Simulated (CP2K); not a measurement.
# C8H6BF3Se (SMILES CC#CB1C=CC=C(C(F)(F)F)[Se]1), run twice

Aim: energy and gradient of C8H6BF3Se at GFN0-xTB.

Program for the calculation: CP2K 2026.2.

3 further runs of the same task are left out: 3 set aside as unsound or not needed.

## 1. Starting point

C8H6BF3Se has 19 atoms, charge 0, and is taken as a singlet. As SMILES, `CC#CB1C=CC=C(C(F)(F)F)[Se]1`. Geometry: a GFN2-xTB relaxation, a rough one for these elements and not checked as a minimum.

Some bond lengths: C1–C2 1.443 Å, C2–C3 1.209 Å, C3–B4 1.501 Å, B4–C5 1.523 Å, C5–C6 1.360 Å, C6–C7 1.419 Å, C7–C8 1.357 Å, C8–C9 1.497 Å, C9–F10 1.342 Å, C9–F11 1.348 Å, C9–F12 1.342 Å, B4–Se13 1.927 Å, C8–Se13 1.864 Å, C1–H14 1.090 Å, C1–H15 1.090 Å, C1–H16 1.090 Å. Some angles: C1–C2–C3 179.8°, C2–C3–B4 179.1°, C3–B4–C5 122.2°, C3–B4–Se13 118.5°, C5–B4–Se13 119.3°, B4–C5–C6 125.5°, C5–C6–C7 125.0°, C6–C7–C8 125.4°, C7–C8–C9 118.9°, C7–C8–Se13 126.5°.

## 2. The input as first written

Contents of molecule.inp:

```
&FORCE_EVAL
   METHOD Quickstep
   &DFT
      CHARGE 1
      MULTIPLICITY 1
      ! Quickstep
      &QS
         METHOD XTB
         EPS_DEFAULT 1.0E-10
         &XTB
            GFN_TYPE 0
            CHECK_ATOMIC_CHARGES F
         &END
      &END
      &POISSON
         PERIODIC NONE
         POISSON_SOLVER ANALYTIC
      &END
      ! self-consistent field
      &SCF
         SCF_GUESS ATOMIC
         EPS_SCF 1.0E-07
         MAX_SCF 150
         ADDED_MOS 8
         &DIAGONALIZATION
            ALGORITHM STANDARD
         &END
         &MIXING
            METHOD DIRECT_P_MIXING
            ALPHA 0.4
         &END
         &SMEAR ON
            METHOD FERMI_DIRAC
            ELECTRONIC_TEMPERATURE [K] 300
         &END
      &END
      ! extra output
      &PRINT
         &MOMENTS
            PERIODIC F
            REFERENCE COM
            MAX_MOMENT 1
         &END
         &MO ON
            ENERGIES T
            OCCUPATION_NUMBERS T
            NDIGITS 6
            &EACH
               QS_SCF 0
            &END
            ADD_LAST NUMERIC
         &END
         &HIRSHFELD OFF
         &END
      &END
   &END
   &SUBSYS
      &CELL
         ABC [angstrom] 19.7 15.4 12
         PERIODIC NONE
      &END
      &COORD
         UNIT bohr
         C     -8.8654044     1.0204143     0.0139651
         C     -6.1712219     0.6012542    -0.0101289
         C     -3.9143976     0.2501997    -0.0215429
         B     -1.1188690    -0.2286002    -0.0309537
         C     -0.0171398    -2.8871047    -0.0134737
         C      2.4873709    -3.4651341    -0.0058204
         C      4.4809753    -1.6712549    -0.0181414
         C      4.1868583     0.8766817    -0.0590917
         C      6.4878077     2.5214994     0.0018519
         F      8.4151394     1.5873699    -1.3576359
         F      7.3857867     2.8295058     2.3658804
         F      6.0359364     4.8519474    -0.8887949
         Se     1.1339302     2.6322751    -0.0625499
         H     -9.3178616     2.7927318    -0.9328255
         H     -9.5320998     1.1180376     1.9607987
         H     -9.8344749    -0.5247769    -0.9433702
         H     -1.3084275    -4.4769313    -0.0017385
         H      3.0737151    -5.4258383     0.0130958
         H      6.3924144    -2.4022765    -0.0095242
      &END
      &TOPOLOGY
         &CENTER_COORDINATES
         &END
      &END
   &END
   &PRINT
      &FORCES ON
      &END
   &END
&END

&GLOBAL
   PROJECT molecule
   RUN_TYPE ENERGY_FORCE
   PRINT_LEVEL MEDIUM
&END
```

Launch:

```
$ OMP_NUM_THREADS=1 cp2k.psmp -i molecule.inp -o molecule.out
```

Log:

```text
CP2K| version string:                                       CP2K version 2026.2
[...]
 GLOBAL| Method name                                                        CP2K
[...]
 GLOBAL| Run type                                                   ENERGY_FORCE
[...]
                             - Atoms:                                         19
[...]
                             - Spherical basis functions:                     69
[...]
 Number of electrons:                                                         67
[...]
  Fermi energy:                                                -0.40817711894223
[...]
 TB_DIPOLE| Moment [Debye]         -2.89591303      -3.89094507      -0.10839231
 TB_DIPOLE| Derivative [a.u.]       0.00000000       0.00000000       0.00000000
[...]
 ENERGY| Total FORCE_EVAL ( QS ) energy [hartree]            -34.613551286430273
 FORCES| Atomic forces [hartree/bohr]
 FORCES|   Atom     x               y               z               |f|
 FORCES|      1 -4.80043944E-03  1.03396159E-03 -1.06939277E-04   4.91169334E-03
 FORCES|      2  1.94999514E-03 -3.66330786E-04  9.44846300E-05   1.98635511E-03
 FORCES|      3  8.18627545E-03 -4.01180691E-03 -1.27548929E-05   9.11646110E-03
 FORCES|      4 -4.26591366E-03 -2.07056499E-03 -2.09868048E-05   4.74190881E-03
 FORCES|      5  3.95532576E-03 -4.04261890E-03  1.47469262E-04   5.65766000E-03
 FORCES|      6 -1.80311282E-03  6.08823107E-03 -1.72535248E-04   6.35197149E-03
 FORCES|      7 -9.43468979E-03 -9.18991280E-03 -2.49098381E-04   1.31730755E-02
 FORCES|      8  4.43674069E-04  2.88496027E-02  1.54237689E-03   2.88942096E-02
 FORCES|      9 -5.76089714E-03 -4.09322157E-03  5.81034949E-06   7.06699599E-03
 FORCES|     10 -1.57155807E-03 -2.72416513E-03 -1.37629729E-04   3.14798544E-03
 FORCES|     11 -2.04716288E-03 -1.36042259E-03 -4.84210494E-04   2.50521162E-03
 FORCES|     12 -1.67081616E-03  7.01818568E-04 -2.44293664E-04   1.82862115E-03
 FORCES|     13  1.92570927E-02 -3.35477955E-03 -3.02642319E-04   1.95494695E-02
[...]
```

Wall time 1.5 s (1 thread of Intel Xeon Platinum 8259CL at 2.50GHz (Skylake/Cascade Lake), shared host); peak memory 0.19 GiB.

## 3. Reading the log

The program ended normally, but the settings are unsound, so its numbers aren't properties of the molecule.

Cause: the electron count doesn't fit the spin or reference typed: an even count needs an odd multiplicity, an odd count an even one. To mend it: charge 0 in place of 1. That is the species meant; for the charge typed, the multiplicity would have to change.

## 4. Second attempt

Contents of gas.inp:

```
&GLOBAL
  PROJECT gas
  RUN_TYPE ENERGY_FORCE
  PRINT_LEVEL MEDIUM
&END

&FORCE_EVAL
  METHOD Quickstep
  &DFT
    &QS
      METHOD XTB
      EPS_DEFAULT 1.0E-10
      &XTB
        GFN_TYPE 0
        CHECK_ATOMIC_CHARGES F
      &END
    &END
    # isolated system
    &POISSON
      PERIODIC NONE
      POISSON_SOLVER ANALYTIC
    &END
    # SCF settings
    &SCF
      SCF_GUESS ATOMIC
      EPS_SCF 1.0E-07
      MAX_SCF 150
      ADDED_MOS 8
      &DIAGONALIZATION
        ALGORITHM STANDARD
      &END
      &MIXING
        METHOD DIRECT_P_MIXING
        ALPHA 0.4
      &END
      &SMEAR ON
        METHOD FERMI_DIRAC
        ELECTRONIC_TEMPERATURE [K] 300
      &END
    &END
    # extra output
    &PRINT
      &MOMENTS
        PERIODIC F
        REFERENCE COM
        MAX_MOMENT 1
      &END
      &MO ON
        ENERGIES T
        OCCUPATION_NUMBERS T
        NDIGITS 6
        &EACH
          QS_SCF 0
        &END
        ADD_LAST NUMERIC
      &END
      &HIRSHFELD OFF
      &END
    &END
  &END
  # structure
  &SUBSYS
    # vacuum box
    &CELL
      ABC 19.7 15.4 12
      PERIODIC NONE
    &END
    &COORD
      UNIT bohr
      C     -8.8654044     1.0204143     0.0139651
      C     -6.1712219     0.6012542    -0.0101289
      C     -3.9143976     0.2501997    -0.0215429
      B     -1.1188690    -0.2286002    -0.0309537
      C     -0.0171398    -2.8871047    -0.0134737
      C      2.4873709    -3.4651341    -0.0058204
      C      4.4809753    -1.6712549    -0.0181414
      C      4.1868583     0.8766817    -0.0590917
      C      6.4878077     2.5214994     0.0018519
      F      8.4151394     1.5873699    -1.3576359
      F      7.3857867     2.8295058     2.3658804
      F      6.0359364     4.8519474    -0.8887949
      Se     1.1339302     2.6322751    -0.0625499
      H     -9.3178616     2.7927318    -0.9328255
      H     -9.5320998     1.1180376     1.9607987
      H     -9.8344749    -0.5247769    -0.9433702
      H     -1.3084275    -4.4769313    -0.0017385
      H      3.0737151    -5.4258383     0.0130958
      H      6.3924144    -2.4022765    -0.0095242
    &END
    &TOPOLOGY
      &CENTER_COORDINATES
      &END
    &END
  &END
  &PRINT
    &FORCES ON
    &END
  &END
&END
```

Launch:

```
$ OMP_NUM_THREADS=1 cp2k.psmp gas.inp > gas.out
```

Log:

```text
CP2K| version string:                                       CP2K version 2026.2
[...]
 GLOBAL| Method name                                                        CP2K
[...]
 GLOBAL| Run type                                                   ENERGY_FORCE
[...]
                             - Atoms:                                         19
[...]
                             - Spherical basis functions:                     69
[...]
 Number of electrons:                                                         68
[...]
  Fermi energy:                                                -0.34026729485676
[...]
 TB_DIPOLE| Moment [Debye]         -1.66644478      -0.73963939      -0.10686378
 TB_DIPOLE| Derivative [a.u.]       0.00000000       0.00000000       0.00000000
[...]
 ENERGY| Total FORCE_EVAL ( QS ) energy [hartree]            -36.335877106916236
 FORCES| Atomic forces [hartree/bohr]
 FORCES|   Atom     x               y               z               |f|
 FORCES|      1 -5.01526609E-03  1.08884751E-03  3.90484729E-04   5.14693707E-03
 FORCES|      2  6.84901882E-03 -1.08763086E-03 -1.58630834E-04   6.93665362E-03
 FORCES|      3  1.08393702E-03 -3.09057652E-03 -2.06444255E-05   3.27521127E-03
 FORCES|      4  9.29296602E-03 -3.95084881E-03 -7.61725331E-07   1.00979416E-02
 FORCES|      5 -9.35934928E-04  5.74711911E-03  3.83722627E-05   5.82295669E-03
 FORCES|      6 -5.31738279E-03  4.82389205E-03 -9.74650814E-05   7.18011098E-03
 FORCES|      7 -5.39388922E-03  1.03876325E-02 -5.20222881E-04   1.17161249E-02
 FORCES|      8  1.42607885E-02  1.75016150E-03  1.29875799E-03   1.44263622E-02
 FORCES|      9 -8.66457004E-03 -7.64823449E-03  2.13078435E-04   1.15592243E-02
 FORCES|     10  1.05900041E-03 -2.86031746E-03 -1.51226619E-03   3.40438642E-03
 FORCES|     11 -2.37855746E-04 -1.99127877E-04  2.08084272E-03   2.10383785E-03
 FORCES|     12 -1.53300127E-03  3.28189421E-03 -1.16481179E-03   3.80495848E-03
 FORCES|     13 -2.66623705E-03 -5.35255750E-03 -1.59610985E-04   5.98198691E-03
[...]
```

Run time: 1.4 s. Hardware: 1 thread of Intel Xeon Platinum 8259CL at 2.50GHz (Skylake/Cascade Lake), shared host; peak memory 0.19 GiB.

## 5. What came out

Level: GFN0-xTB.

```
                                 quantity          value
                             total energy   -36.33588 Eh
dipole moment (from atomic charges alone)         1.83 D
                              HOMO energy      -11.07 eV
                              LUMO energy       -8.40 eV
                            HOMO–LUMO gap        2.67 eV
                        dispersion energy  -20.93 kJ/mol
                 largest force on an atom     0.742 eV/Å
```

**Reading.** The dipole comes from point charges on the atoms alone, without atomic dipoles, so it is partial. The largest force is 0.74 eV/Å: the shape isn't a stationary point for this species at this level.
